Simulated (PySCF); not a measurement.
# C2H6O2Ra (Ra(OCH3)2): the cost of one run

The runs use PySCF 2.14.0; PBE0, Ra CRENBL with ECP78, O def2-SVP, C def2-SVP, H def2-SVP; scalar-relativistic core potentials, no spin–orbit coupling.

1 further run of the same task is left out (for a known fault of the program).

### Step 1. Where the work starts

11 atoms, charge 0, spin multiplicity 1.

Bond lengths: Ra1–O2 2.377 Å, Ra1–O7 2.377 Å, O2–C3 1.410 Å, C3–H4 1.090 Å, C3–H5 1.090 Å, C3–H6 1.090 Å, O7–C8 1.410 Å, C8–H9 1.090 Å, C8–H10 1.090 Å, C8–H11 1.090 Å. Angles: O2–Ra1–O7 180.0°, Ra1–O2–C3 180.0°, O2–C3–H4 109.5°, O2–C3–H5 109.5°, O2–C3–H6 109.5°, H4–C3–H5 109.5°, H4–C3–H6 109.5°, H5–C3–H6 109.5°, Ra1–O7–C8 180.0°, O7–C8–H9 109.5°, O7–C8–H10 109.5°, O7–C8–H11 109.5°, H9–C8–H10 109.5°, H9–C8–H11 109.5°, H10–C8–H11 109.5°.

Geometry (Å):

```mol
C2H6O2Ra
  3D, bonds by distance, orders not assigned

 11 10  0  0  0  0  0  0  0  0999 V2000
    0.0000    0.0000    0.0000 Ra  0  0
    0.0000    0.0000    2.3772 O   0  0
    0.0000    0.0000    3.7872 C   0  0
   -1.0277    0.0000    4.1505 H   0  0
    0.5138   -0.8900    4.1505 H   0  0
    0.5138    0.8900    4.1505 H   0  0
    0.0000    0.0000   -2.3772 O   0  0
    0.0000    0.0000   -3.7872 C   0  0
   -1.0277    0.0000   -4.1505 H   0  0
    0.5138    0.8900   -4.1505 H   0  0
    0.5138   -0.8900   -4.1505 H   0  0
  1  2  8  0
  1  7  8  0
  2  3  8  0
  3  4  8  0
  3  5  8  0
  3  6  8  0
  7  8  8  0
  8  9  8  0
  8 10  8  0
  8 11  8  0
M  END
```

Formal oxidation states: Ra +2.

### Step 2. SCF at the start, singlet

Input file run.py (the lines that set the calculation):

```python
mol = gto.M(atom='''
Ra     0.00000     0.00000     0.00000
O      0.00000     0.00000     2.37720
C      0.00000     0.00000     3.78720
H     -1.02770     0.00000     4.15050
H      0.51380    -0.89000     4.15050
H      0.51380     0.89000     4.15050
O      0.00000     0.00000    -2.37720
C      0.00000     0.00000    -3.78720
H     -1.02770     0.00000    -4.15050
H      0.51380     0.89000    -4.15050
H      0.51380    -0.89000    -4.15050''',
    basis={'Ra': 'CRENBL', 'O': 'def2-SVP', 'C': 'def2-SVP', 'H': 'def2-SVP'},
    ecp={'Ra': 'CRENBL'},
    charge=0, spin=0)
mf = dft.RKS(mol, xc='PBE0')
mf.grids.atom_grid = (50, 194)
mf = mf.density_fit()  # fitting sets: Ra AutoAux, O def2-universal-JKFIT, C def2-universal-JKFIT, H def2-universal-JKFIT
mf.conv_tol = 1e-08; mf.max_cycle = 55
mf.kernel(dm0)  # dm0: free metal ions and neutral atoms
```

Started as:

```
> OMP_NUM_THREADS=2 python run.py
```

Q: Estimate wall time and peak memory on 2 threads of Arm Neoverse V2, shared host.

About 2.7 s, with a peak of 0.7 GiB.
